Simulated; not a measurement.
# NiPt4: what a guessed cell relaxes into

Aim: relax a trial structure of NiPt4 and see where it ends.

Method: DFT PBE, scalar-relativistic, plane waves, PAW.

**1. Starting point**

Symmetry: P6_3/mmc, No. 194, hexagonal system. The conventional cell has a = 2.747 Å, b = 2.747 Å, c = 22.877 Å, α = 90.00°, β = 90.00°, γ = 120.00°. Ni (site symmetry -6m2) is surrounded by 6 Pt at 2.63 Å and 6 Ni at 2.75 Å. Around Pt (site symmetry 3m) lie 12 Pt at 2.75 to 2.89 Å. Around Pt (site symmetry 3m) lie 3 Ni at 2.63 Å and 9 Pt at 2.75 to 2.89 Å.

As a file:

```cif
data_structure
_symmetry_space_group_name_H-M 'P6_3/mmc'
_symmetry_Int_Tables_number 194
_cell_length_a 2.7470
_cell_length_b 2.7470
_cell_length_c 22.8773
_cell_angle_alpha 90.000
_cell_angle_beta 90.000
_cell_angle_gamma 120.000
_cell_volume 149.50
loop_
_atom_site_label
_atom_site_type_symbol
_atom_site_symmetry_multiplicity
_atom_site_Wyckoff_symbol
_atom_site_fract_x
_atom_site_fract_y
_atom_site_fract_z
_atom_site_occupancy
Ni1 Ni 2 c 0.33333 0.66667 0.25000 1
Pt1 Pt 4 f 0.33333 0.66667 0.05261 1
Pt2 Pt 4 f 0.33333 0.66667 0.84165 1
```

The start is the relaxed end of an invented cell (made as: elements ordered on the sites of the Dy type, Ni/Pt on Dy (P6_3/mmc, No. 194)), taken up again for a closer look.

**2. The guess as it stands, on a coarse mesh**

File input.yaml:

```yaml
crystal:
  lattice:
    - [2.7469605, 0.0, 0.0]
    - [-1.3734802, 2.3789375, 0.0]
    - [0.0, 0.0, 22.8772837]
  atoms:
    - { symbol: Ni, position: [0.3333333, 0.6666667, 0.25], spin: 1.01 }
    - { symbol: Ni, position: [0.6666667, 0.3333333, 0.75], spin: 1.01 }
    - { symbol: Pt, position: [0.3333333, 0.6666667, 0.052609], spin: 0.16 }
    - { symbol: Pt, position: [0.3333333, 0.6666667, 0.447391], spin: 0.16 }
    - { symbol: Pt, position: [0.6666667, 0.3333333, 0.947391], spin: 0.16 }
    - { symbol: Pt, position: [0.6666667, 0.3333333, 0.552609], spin: 0.16 }
    - { symbol: Pt, position: [0.3333333, 0.6666667, 0.841652], spin: 0.27 }
    - { symbol: Pt, position: [0.3333333, 0.6666667, 0.658348], spin: 0.27 }
    - { symbol: Pt, position: [0.6666667, 0.3333333, 0.158348], spin: 0.27 }
    - { symbol: Pt, position: [0.6666667, 0.3333333, 0.341652], spin: 0.27 }
basis:
  ecutwfc: 420
kpoints:
  mp_grid: { grid: [6, 6, 1] }
hamiltonian:
  xc: pbe
scf:
  occupations: { method: gaussian, width: 0.1 }
  lower_state_search: "off"
output:
  forces: true
  stress: true
  eigenvalues: true
  populations: true
magnetization:
  spin_polarized: true
```

Launch:

```console
$ dft run input.yaml --threads 4 --pin off --max-ram 8192MiB --backend cpu --events-out ev --progress --plain --runs-dir out
```

The log of the run, shortened:

```text
Warning: RAYON_NUM_THREADS=4 ignored (pool sized by the plan → 4); use --threads N
[...]
Pseudopotentials: kind: paw
Pseudopotential: Ni, paw, valence charge 18, recommended cutoff 420 eV (normal), Ni.paw
Pseudopotential: Pt, paw, valence charge 18, recommended cutoff 420 eV (normal), Pt.paw
Functional definition: PBE
[...]
Crystal: 10 atoms, lattice volume = 149.500 Å³
Basis set: ecut = 420 eV, 2939 PW (Γ), exchange–correlation on 40×40×320 points (8 copies of the dense FFT grid, shifted against one another)
Bands: 111, of which v1, the nominal top of the filled ones, is band 90 counted from 1 (89 counted from 0)
Symmetry: 24 space group operations
[...]
  atom   7  Pt    -0.00000000     0.00000000     0.07647562
  atom   8  Pt     0.00000000     0.00000000    -0.07647562
[...]
--- Stress (GPa, compression-positive) ---
       -0.815022       0.000000       0.000000
        0.000000      -0.815022       0.000000
        0.000000       0.000000      -1.228197
  P = ⅓ Tr σ = -0.9527 GPa (-9.527 kbar)
--- Band table (eV; the first three rows and the last of 14) ---
[...]
--- Löwdin populations: 10 sites ---
  site symbol       q [e]    m [muB]
     0     Ni     17.6022     0.8649
     1     Ni     17.6022     0.8649
     2     Pt     17.8871     0.0685
     3     Pt     17.8871     0.0685
     4     Pt     17.8871     0.0685
     5     Pt     17.8871     0.0685
     6     Pt     17.9315     0.1907
     7     Pt     17.9315     0.1907
     8     Pt     17.9315     0.1907
     9     Pt     17.9315     0.1907
  spilling = 0.008452 (of n_electrons = 180.000000)
```

It took 16 s on 4 threads of Intel Xeon Platinum 8259CL at 2.50GHz (Skylake/Cascade Lake), shared host; peak memory 0.78 GiB.

Per atom:

| atom | moment in the atom's sphere (μB) | Löwdin electrons |
| --- | --- | --- |
| Ni1 | 0.89 | 17.60 |
| Ni2 | 0.89 | 17.60 |
| Pt3 | 0.07 | 17.89 |
| Pt4 | 0.07 | 17.89 |
| Pt5 | 0.07 | 17.89 |
| Pt6 | 0.07 | 17.89 |
| Pt7 | 0.18 | 17.93 |
| Pt8 | 0.18 | 17.93 |
| Pt9 | 0.18 | 17.93 |
| Pt10 | 0.18 | 17.93 |

The Löwdin counts miss 1.52 of the 180 electrons, which the atomic orbitals do not span, so they are no charges.

Read-out: pressure -1.0 GPa, largest force 0.08 eV/Å, gap on this mesh none (metal). The coarse relaxation is skipped.

[end of part 1 of 3]
